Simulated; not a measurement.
**InGaBi2 (ordered alloy on zincblende lattice): optics inputs, tried as typed**

Aim: run 3 optics inputs for InGaBi2 (ordered alloy on zincblende lattice) as typed, and read from each log whether it ends well.

Method: plane waves, PAW; the settings change from run to run, as each input shows.

3 further runs of the same task are left out: 3 that didn't finish.

**1. The system as given**

Symmetry: R3m, No. 160, trigonal system. Conventional cell: a = 4.646 Å, b = 4.646 Å, c = 22.684 Å, α = 90.00°, β = 90.00°, γ = 120.00°. Around Ga (site symmetry 3m) lie 4 Bi at 2.75 to 2.80 Å. In (site symmetry 3m) is surrounded by 4 Bi at 2.89 to 2.92 Å. Bi (site symmetry 3m) is surrounded by 3 Ga at 2.80 Å and 1 In at 2.92 Å. Bi (site symmetry 3m) has 1 Ga at 2.75 Å and 3 In at 2.89 Å as nearest neighbours.

As a file:

```
Ga In Bi
1.0
     2.32317    1.34128    7.56142
    -2.32317    1.34128    7.56142
     0.00000   -2.68257    7.56142
Ga In Bi
1 1 2
Cartesian
  2.3232 1.3413 7.5834
  0.0000 0.0000 11.3227
  0.0000 0.0000 8.3987
  0.0000 0.0000 19.9540
```

Cell and atoms come from an earlier r2SCAN relaxation. No run includes spin-orbit coupling, which matters for Bi, In.

**2. Input 1**

Contents of input.yaml:

```yaml
crystal:
  lattice:
    - [2.323172859, 1.3412844755, 7.5614207997]
    - [-2.323172859, 1.3412844755, 7.5614207997]
    - [0.0, -2.6825689511, 7.5614207997]
  atoms:
    - { symbol: Ga, position: [1.0009696945, 0.0009696945, 0.0009696945] }
    - { symbol: In, position: [0.4991423268, 0.4991423268, 0.4991423268] }
    - { symbol: Bi, position: [0.3702453546, 0.3702453546, 0.3702453546] }
    - { symbol: Bi, position: [0.8796426241, 0.8796426241, 0.8796426241] }
kpoints:
  mp_grid: { grid: [4, 4, 4] }
hamiltonian:
  xc: r2scan
scf:
  occupations: { method: fermi_dirac, width: 0.02 }
output:
  optics:
    e_range: [0.5, 6]
    de: 0.1
    sigma: 0.25
    scissors: 0
    scheme: fermi_dirac
    drude_damping: 0.1
    bands: { spectra_wanted_up_to: 6 }
  write_density: true
  write_potential: true
  elf: true
  volumetric_format: npy
```

On the command line:

```console
dft run input.yaml --threads 4 --pin off --max-ram 3686MiB --backend cpu --events-out ev --progress --plain --runs-dir out
```

The program printed:

```text
Warning: RAYON_NUM_THREADS=4 ignored (pool sized by the plan → 4); use --threads N
basis.fft_grid_basis auto: the FFT boxes are laid along the combinations [[1, -1, 0], [0, 1, 0], [0, -1, 1]] of the cell's own vectors, 4.646, 8.023 and 4.646 Å long. The dense box has 36×60×36 points. Along the cell's own vectors, as sized, it would have 60×60×60, 2.78 times as many. Of the 6 symmetry operations that the crystal satisfies within crystal.symmetry.tolerance (time reversal apart; of a slab, those that keep its plane) the dense box along the cell's own vectors carries 6, and the one as laid loses 4 of those. basis.fft_grid_basis: typed keeps the cell's own vectors: state it where this run's energies or levels are differenced outside the engine with another run's, or held beside a run that keeps those vectors. Those combinations have planes normal to reciprocal vector 3, as the cell's own vectors have. Each planar average written beside output.write_density, output.write_potential has a row for each plane of the box: 36. The volumetric files lie along those combinations, not along the cell's own vectors: a cube or XSF file states them, and fields.json those of NumPy files.
Engine: dft, aarch64-unknown-linux-gnu
Pseudopotentials: kind: paw
Pseudopotential: Ga, paw, valence charge 13, recommended cutoff 500 eV (meta_gga), Ga.paw
Pseudopotential: In, paw, valence charge 13, recommended cutoff 500 eV (meta_gga), In.paw
Pseudopotential: Bi, paw, valence charge 15, recommended cutoff 500 eV (meta_gga), Bi.paw
Functional definition: r2SCAN
  parameter k0 = 0.174
  parameter k1 = 0.065
  parameter a1 = 4.9479
  exchange = r2scan_x(k0 = k0, k1 = k1, a1 = a1)
  correlation = r2scan_c
Crystal: 4 atoms, lattice volume = 141.370 Å³
Basis set: ecut = 500 eV, 3603 PW (Γ), FFT grids on a1−a2, a2, −a2+a3, exchange–correlation on 144×240×144 points (64 copies of the dense FFT grid, shifted against one another)
Bands: 34, of which v1, the nominal top of the filled ones, is band 28 counted from 1 (27 counted from 0)
Symmetry: 6 space group operations
Space group: R3m (ITA 160), of the structure as read, at distance tolerance 5.2e-5 Å
k-points: 13 of 64 (time reversal used)
Non-local potential: Ga, projectors of the file, l = 0: 2, l = 1: 2, l = 2: 3, l = 3: 1
Non-local potential: In, projectors of the file, l = 0: 2, l = 1: 2, l = 2: 2, l = 3: 2
Non-local potential: Bi, projectors of the file, l = 0: 2, l = 1: 2, l = 2: 2, l = 3: 2
PAW form: soft (Blöchl's): semilocal exchange-correlation on the pseudo side does not see the compensation charge
PAW frozen core: Ga, regenerated for the run's functional (the file was generated under x = pbe(κ = 0.804, μ = 0.2195149727645171), c = pbe(β = 0.06672455060314922))
PAW frozen core: In, regenerated for the run's functional (the file was generated under x = pbe(κ = 0.804, μ = 0.2195149727645171), c = pbe(β = 0.06672455060314922))
PAW frozen core: Bi, regenerated for the run's functional (the file was generated under x = pbe(κ = 0.804, μ = 0.2195149727645171), c = pbe(β = 0.06672455060314922))
PAW one-centre angular grid: Ga, 590 points (default); XC on 160 Gauss nodes
PAW one-centre angular grid: In, 590 points (default); XC on 289 of its mesh's 2783 points in the sphere
PAW one-centre angular grid: Bi, 590 points (default); XC on 160 Gauss nodes
Initial density: superposition of atomic densities (neutral atoms: chi_scale 0, normalization atom), corrected by the library's trained network
Initial wavefunctions: pseudopotential atomic-orbital guess
Functional: x = r2scan, c = r2scan; τ floored in thin density (d = 2e-4 eV/Å³)
SCF iter   1: F=—  HF=-34224.170329 eV  |F-HF|=—  |Δ(HF+E_count)|=         —  Δρ=5.66e-3  dr2=2.32e-2  dr2_τ=7.43e-3  ethr=1.77e-3  ⟨swp⟩=7.7  Hψ=1868  notcnv=0
preconditioner: auto → LDOS  [insulator: Δε(μ)=0.086 eV  Ē_g=18.554 eV  σ=0.020 eV  W_gap=0.56  n_scr=28 (ndim 8)  ℏωp=23.4 eV  f_vac=0.117  D(μ)=1.98/eV (n_scr^D=8)  ε∞_Penn≈2.6  β→1.0]
SCF iter   2: F=—  HF=-34224.202397 eV  |F-HF|=—  |Δ(HF+E_count)|=   3.21e-2  Δρ=3.70e-3  dr2=1.55e-2  dr2_τ=1.35e-4  ethr=4.15e-5  ⟨swp⟩=4.0  Hψ=1051  notcnv=0  defer=15
SCF iter   3: F=—  HF=-34224.189988 eV  |F-HF|=—  |Δ(HF+E_count)|=   1.24e-2  Δρ=1.10e-3  dr2=1.45e-3  dr2_τ=1.21e-5  ethr=2.77e-5  ⟨swp⟩=3.0  Hψ=759  notcnv=0  defer=15
SCF iter   4: F=—  HF=-34224.189018 eV  |F-HF|=—  |Δ(HF+E_count)|=   9.70e-4  Δρ=3.50e-4  dr2=1.79e-4  dr2_τ=2.35e-6  ethr=2.59e-6  ⟨swp⟩=2.0  Hψ=724  notcnv=0  defer=15
SCF iter   5: F=—  HF=-34224.188978 eV  |F-HF|=—  |Δ(HF+E_count)|=   3.94e-5  Δρ=7.39e-5  dr2=2.11e-5  dr2_τ=2.21e-7  ethr=3.20e-7  ⟨swp⟩=2.0  Hψ=597  notcnv=0  defer=15
SCF iter   6: F=—  HF=-34224.188984 eV  |F-HF|=—  |Δ(HF+E_count)|=   5.45e-6  Δρ=3.19e-5  dr2=2.38e-6  dr2_τ=7.23e-8  ethr=3.77e-8  ⟨swp⟩=2.0  Hψ=587  notcnv=0  defer=15
SCF iter   7: F=—  HF=-34224.188931 eV  |F-HF|=—  |Δ(HF+E_count)|=   5.25e-5  Δρ=6.99e-6  dr2=1.71e-7  dr2_τ=9.01e-9  ethr=4.26e-9  ⟨swp⟩=2.0  Hψ=599  notcnv=0  defer=15
SCF iter   8: F=—  HF=-34224.188931 eV  |F-HF|=—  |Δ(HF+E_count)|=   1.88e-8  Δρ=2.98e-6  dr2=2.45e-8  dr2_τ=1.54e-9  ethr=3.05e-10  ⟨swp⟩=2.0  Hψ=597  notcnv=0  defer=15
SCF iter   9: F=—  HF=-34224.188931 eV  |F-HF|=—  |Δ(HF+E_count)|=   1.70e-9  Δρ=1.11e-6  dr2=3.89e-9  dr2_τ=8.00e-11  ethr=4.38e-11  ⟨swp⟩=2.0  Hψ=597  notcnv=0  defer=15
SCF iter  10: F=—  HF=-34224.188931 eV  |F-HF|=—  |Δ(HF+E_count)|=  4.58e-10  Δρ=3.90e-7  dr2=3.32e-10  dr2_τ=7.80e-12  ethr=6.94e-12  ⟨swp⟩=2.0  Hψ=786  notcnv=0  defer=15
SCF iter  11: F=—  HF=-34224.188931 eV  |F-HF|=—  |Δ(HF+E_count)|=  5.82e-11  Δρ=1.68e-7  dr2=3.33e-11  dr2_τ=1.99e-12  ethr=1.00e-12  ⟨swp⟩=2.0  Hψ=774  notcnv=0  defer=15
SCF iter  12: F=-34224.188931 eV  HF=-34224.188931 eV  |F-HF|=7.28e-12  |Δ(HF+E_count)|=  2.91e-11  Δρ=3.25e-8  dr2=1.30e-12  dr2_τ=5.25e-14  ethr=1.00e-12  ⟨swp⟩=8.1  Hψ=1306  notcnv=0
SCF 1 converged in 12 iterations: F = -34224.188931 eV  dr2 = 1.30e-12
NSCF: frozen V_eff on 13 k-points
Optics k sum: 0 of 13 k-points
[...]
output.optics: what the bands over the 53 summed would add to eps1, eps2 and the energy-loss function is held between a lower and an upper bound (6 Lanczos steps). eps1, eps2 and their loss function (loss_summed_bands) are given on every row as the summed bands alone make them. Along an axis, on a row where the two bounds hold the loss function to about 1 % of the greater of itself and 0.5 % of |1/eps|, its cell (loss_completed) is given, with the completed eps1 and eps2 that it is formed of (a cell that is left empty reads nan in the table and null in the record). The two bounds hold it so along every axis on all 56 rows up to 6.000 eV. The run works to bound the rows up to 6.000 eV and no higher ones: a peak of the loss function over that energy may be left empty with no warning. To have the run work for it, set output.optics.bands.spectra_wanted_up_to to a higher energy. perfect_screening_sum, loss_f_sum_n_eff and, beside carriers, perfect_screening_limit are those of loss_summed_bands: over the bounded function the two sums would run over rows that are not all bounded, and lack what the bands left out lay past the top of the energy grid. Bounded is said of the bands left out alone, which are those that the basis at basis.ecutwfc holds: it says nothing of that cutoff, of the k-point mesh, of what the sum inside its cells errs by (eps2_relative_error), of the factors of all_electron_strengths, nor of how far the SCF is converged. The bands left out are taken at the k-points, and what their mean over the points' cells stands off that by is in neither bound: the run's estimate of it, which the test of a row counts in, is 0.01 % of |eps| at the most among the values given; where the mean stood off by over 0.5 % the points' spread read 0.1 to 3 times that
SCF converged after 12 iterations
Free energy (F): -34224.188931 eV
Harris-Foulkes:  -34224.188931 eV  (|F-HF|=7.28e-12)
Internal energy: -34224.186731 eV  (E = F + TS)
E sigma→0 (E₀):  -34224.187831 eV
Entropy (-TS):   -0.002200 eV (-0.550 meV/atom)
Fermi energy:    6.975556 eV
--- Per-component energies (eV) ---
  E_band       = -455.052926
  E_kinetic    = 960.475565
  E_local      = -7139.288220  (includes V_loc(G=0)·N_el)
  E_nonlocal   = 1912.531304
  E_hartree    = 2791.040190
  E_xc         = -541.808548
  E_vxc        = -475.309160  (∫ρ·V_xc dr)
  E_paw        = -27565.452732  (= ΣΔE_a)
  E_vpaw       = -1327.958504  (= ΣTr[D̂ρ^β])
  E_aug_tail   = -0.000582  (compensation charges beyond the density's cutoff)
  E_vtau       = 32.416262  (kinetic-family band-sum trace: ∫τ·v_τ [+ j·A + Jᵃ·Aᵃ] dr)
  E_ewald      = -4643.747278
  E_core_change = 2.063570  (= ΣΔE_core)
  E_smearing   = -0.002200  (= −TS)
  E_closure    = 0.000000  (closes the sum)
  Σ components = -34224.188931   (vs F -34224.188931, Δ=0.00e0)
--- Band table (eV; the first three rows and the last of 13) ---
  k-point 0: bands = ["-16.1512", "-16.1464", "-16.1464", "-16.1145", "-16.1145", "-16.0621", "-16.0516", "-16.0516", "-16.0154", "-16.0154", "-8.4380", "-8.4085", "-8.4085", "-8.3780", "-8.3780", "-8.1601", "-8.1222", "-8.1222", "-8.0612", "-8.0612", "-5.1880", "-4.0646", "1.0604", "5.3686", "6.0184", "6.0184", "6.9759", "7.1763", "7.1763", "7.3383", "10.1108", "10.1108", "10.1612", "11.1311"]
  k-point 1: bands = ["-16.1503", "-16.1461", "-16.1432", "-16.1154", "-16.1133", "-16.0605", "-16.0522", "-16.0500", "-16.0157", "-16.0126", "-8.4403", "-8.4146", "-8.4032", "-8.3800", "-8.3785", "-8.1802", "-8.1231", "-8.1119", "-8.0665", "-8.0619", "-4.7510", "-3.8382", "1.0492", "3.0955", "4.0742", "5.5068", "6.0377", "6.1794", "8.3945", "8.9750", "9.7467", "11.3845", "11.6020", "11.8486"]
  k-point 2: bands = ["-16.1516", "-16.1438", "-16.1403", "-16.1162", "-16.1119", "-16.0595", "-16.0523", "-16.0485", "-16.0159", "-16.0097", "-8.4437", "-8.4197", "-8.3979", "-8.3822", "-8.3788", "-8.2060", "-8.1162", "-8.1033", "-8.0716", "-8.0609", "-3.9573", "-3.8409", "0.8368", "1.4965", "4.3420", "4.3779", "5.1475", "5.5139", "8.4307", "9.0696", "10.7563", "10.8765", "12.0948", "12.4706"]
  k-point 12: bands = ["-16.1512", "-16.1463", "-16.1463", "-16.1144", "-16.1144", "-16.0621", "-16.0517", "-16.0517", "-16.0154", "-16.0154", "-8.4363", "-8.4084", "-8.4084", "-8.3779", "-8.3779", "-8.1637", "-8.1225", "-8.1225", "-8.0612", "-8.0612", "-4.8101", "-4.6070", "2.6371", "3.0187", "6.2917", "6.2917", "6.6979", "6.6979", "6.8601", "7.9784", "10.7417", "10.7417", "11.1082", "11.1082"]
```

It took 87 s on 4 threads of Arm Neoverse V2, shared host; peak memory 1.1 GiB.

From the head of optics.tsv:

```
# eps2_relative_error = 0.0021
# drude_weight_relative_error = 0.3025
# drude_damping_ev = 1e-1
# drude_plasma_energy_squared_ev2(xx yy zz xy xz yz) = 1.186461 1.186461 0.334452 0.000000 -0.000000 0.000000
# drude_plasma_energy_ev(xx yy zz) = 1.089248 1.089248 0.578318
# f_sum_n_eff(xx yy zz) = 24.862510 24.862510 24.845061 of n_electrons = 56.000000
# n_bands = 53
# n_bands_set_by = photon_energy
# valid_up_to_ev = 12.287229
```

The dielectric function from optics.tsv (yy equals xx), one row in 2:

```tsv
E (eV)	ε₂ xx	ε₂ zz	ε₁ xx	ε₁ zz
0.50	11.57	10.33	22.22	27.25
0.70	13.53	13.82	22.02	25.65
0.90	15.74	17.01	20.20	22.62
1.10	17.34	18.96	17.21	18.45
1.30	17.70	19.11	13.85	14.16
1.50	16.92	17.88	10.99	10.82
1.70	15.59	16.13	9.06	8.76
1.90	14.25	14.52	8.04	7.78
2.10	13.23	13.36	7.69	7.52
2.30	12.72	12.77	7.79	7.69
2.50	12.85	12.85	8.05	8.04
2.70	13.66	13.64	8.15	8.25
2.90	15.05	15.09	7.68	7.92
3.10	16.59	16.81	6.27	6.59
3.30	17.64	18.12	3.92	4.17
3.50	17.70	18.32	1.05	1.03
3.70	16.60	17.15	-1.66	-1.99
3.90	14.69	14.98	-3.61	-4.10
4.10	12.58	12.62	-4.59	-5.06
4.30	10.76	10.65	-4.83	-5.17
4.50	9.42	9.29	-4.69	-4.90
4.70	8.53	8.43	-4.54	-4.66
4.90	7.84	7.78	-4.56	-4.66
5.10	7.10	7.06	-4.70	-4.80
5.30	6.27	6.21	-4.77	-4.88
5.50	5.44	5.37	-4.69	-4.77
5.70	4.71	4.64	-4.47	-4.53
5.90	4.10	4.04	-4.18	-4.23
```

Tallest peaks of ε₂ (mean of the periodic axes): 18.2 at 1.20 eV, 18.0 at 3.40 eV. The bands are partly filled, so the low end hangs on the mesh and the damping.

[end of part 1 of 2]
